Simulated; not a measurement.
# KNa+ (doublet): energies up the ladder

Aim: energies up the ladder, for KNa+ (doublet), with the cost of each level. Charge +1. Spin multiplicity 2.

Method: the levels named in each step.

8 further runs of the same task are left out: 8 for a known fault of the program.

### Step 1. The system as given


As a file:

```xyz
2

Na    0.0000    0.0000   -0.7309
K     0.0000    0.0000    3.7795
```

### Step 2. Single point, wB97M-V/def2-TZVPP

input.yaml reads:

```yaml
crystal:
  periodic: [false, false, false]
  atoms:
    - { symbol: Na, position_ang: [0.0, 0.0, -0.73086325] }
    - { symbol: K, position_ang: [0.0, 0.0, 3.77948325] }
magnetization:
  spin_polarized: true
  initial_magnetization: 1
total_charge: 1
basis:
  gaussian: { orbitals: def2-TZVPP }
hamiltonian:
  xc: { name: wB97M-V }
```

Run with:

```
dft run input.yaml --threads 2 --pin off --max-ram 5120MiB --backend cpu --events-out ev --progress --plain --runs-dir out
```

Output:

```text
Warning: RAYON_NUM_THREADS=2 ignored (pool sized by the plan → 2); use --threads N
Engine: dft, x86_64-unknown-linux-gnu
Functional definition: wB97M-V
  parameter omega = 0.3/bohr
  parameter cx = 0.15
  parameter cx01 = 1.007
  parameter cx10 = 0.259
  parameter css00 = 0.443
  parameter css04 = -1.437
  parameter css10 = -4.535
  parameter css20 = -3.390
  parameter css43 = 4.278
  parameter cos00 = 1.000
  parameter cos10 = 1.358
  parameter cos20 = 2.924
  parameter cos21 = -8.812
  parameter cos60 = -1.390
  parameter cos61 = 9.142
  parameter b = 6.0
  parameter c = 0.01
  gx(w, u) = 1 - cx + cx01*u + cx10*w
  gss(w, u) = css00 + css04*u^4 + css10*w + css20*w^2 + css43*w^4*u^3
  gos(w, u) = cos00 + cos10*w + (cos20 + cos21*u)*w^2 + (cos60 + cos61*u)*w^6
  exchange = spin_sum(e_x_unif_sr(omega)*gx(b97_w, b97_u_x)) + cx*exact_x_sr(omega) + exact_x_lr(omega)
  correlation = spin_sum(e_c_pw_mod_same_spin*gss(b97_w, b97_u_same))
      + integral(e_c_pw_mod_opposite_spin*gos(b97_w_opposite, b97_u_opposite)) + vv10(b, c)
611 factors; integrals over basis functions are off by at most 2.8e-4 eV
227 factors; integrals over basis functions are off by at most 4.0e-5 eV
mean field evaluation 1: about -20734.8681 eV, gradient 2.1e0 eV
mean field evaluation 2: about -20734.9367 eV, gradient 9.1e-1 eV
mean field evaluation 4: about -20734.9474 eV, gradient 3.0e-1 eV
mean field evaluation 8: about -20734.9506 eV, gradient 8.3e-3 eV
mean field evaluation 16: about -20734.9506 eV, gradient 4.2e-5 eV
mean field -20734.95061287 eV, -761.9953803688 hartree, gradient 4.2e-5 eV, S^2 0.750059; 0 other end points of the search recorded, 0 dependent functions left out
reference -20734.95066054 eV, -761.9953821205 hartree; 15, 14 occupied and 50, 51 virtual orbitals, 611 factors
Total energy: -20734.95066054 eV, -761.9953821205 hartree
```

It took 4.6 s on 2 threads of Intel Xeon Platinum 8488C (Sapphire Rapids), shared host; peak memory 0.37 GiB.

### Step 3. Single point, B2PLYP/def2-TZVPP

Changes to input.yaml since step 2:

```diff
@@ -12,2 +12,2 @@
 hamiltonian:
-  xc: { name: wB97M-V }
+  xc: { name: B2PLYP }
```

Run with:

```
dft run input.yaml --threads 2 --pin off --max-ram 5120MiB --backend cpu --events-out ev --progress --plain --runs-dir out
```

Output, shortened:

```text
Warning: RAYON_NUM_THREADS=2 ignored (pool sized by the plan → 2); use --threads N
[...]
Functional definition: B2PLYP
[...]
611 factors; integrals over basis functions are off by at most 2.8e-4 eV
[...]
mean field -20727.70009967 eV, -761.7289289232 hartree, gradient 2.5e-6 eV, S^2 0.750013; 0 other end points of the search recorded, 0 dependent functions left out
6 core orbitals not correlated: weight in the atoms' cores, before any rotation towards them, 1.000 or more for the frozen orbitals, at most 0.000 for the correlated occupied ones
reference -20727.70023831 eV, -761.7289340179 hartree; 9, 8 occupied and 50, 51 virtual orbitals, 611 factors
second order -9.87777178 eV of doubles, -0.00000000 eV of singles
Total energy: -20730.36723669 eV, -761.8269444007 hartree
```

It took 1.5 s on 2 threads of Intel Xeon Platinum 8488C (Sapphire Rapids), shared host; peak memory 0.16 GiB.

### Step 4. Single point, LDA/def2-TZVPP

Changes to input.yaml since step 3:

```diff
@@ -12,2 +12,2 @@
 hamiltonian:
-  xc: { name: B2PLYP }
+  xc: lda
```

Run with:

```
dft run input.yaml --threads 2 --pin off --max-ram 5120MiB --backend cpu --events-out ev --progress --plain --runs-dir out
```

Output:

```text
Warning: RAYON_NUM_THREADS=2 ignored (pool sized by the plan → 2); use --threads N
[... 1 set-up line as earlier in the session ...]
Functional definition: SPW92
  exchange = slater_x
  correlation = pw_c
602 factors; their error is unknown
mean field evaluation 1: about -20665.7656 eV, gradient 4.0e0 eV
mean field evaluation 2: about -20665.7991 eV, gradient 3.0e0 eV
mean field evaluation 4: about -20665.8273 eV, gradient 3.6e-2 eV
mean field evaluation 8: about -20665.8098 eV, gradient 2.1e-3 eV
mean field -20665.80978538 eV, -759.4545018239 hartree, gradient 2.2e-5 eV, S^2 0.750048; 0 other end points of the search recorded, 0 dependent functions left out
reference -20665.80981609 eV, -759.4545029521 hartree; 15, 14 occupied and 50, 51 virtual orbitals, 602 factors
Total energy: -20665.80981609 eV, -759.4545029521 hartree
```

It took 0.47 s on 2 threads of Intel Xeon Platinum 8488C (Sapphire Rapids), shared host; peak memory 0.12 GiB.

### Step 5. Total energies

```tsv
level	energy (eV)	CPU time
wB97M-V/def2-TZVPP	-20734.9507	8.9 s
B2PLYP/def2-TZVPP	-20730.3672	2.8 s
LDA/def2-TZVPP	-20665.8098	0.79 s
```

### Step 6. Summary of results

| quantity | value |
| --- | --- |
| energy at LDA/def2-TZVPP | -20665.810 eV |

These totals serve in differences with atoms or fragments at the same level; alone they don't rank the methods.
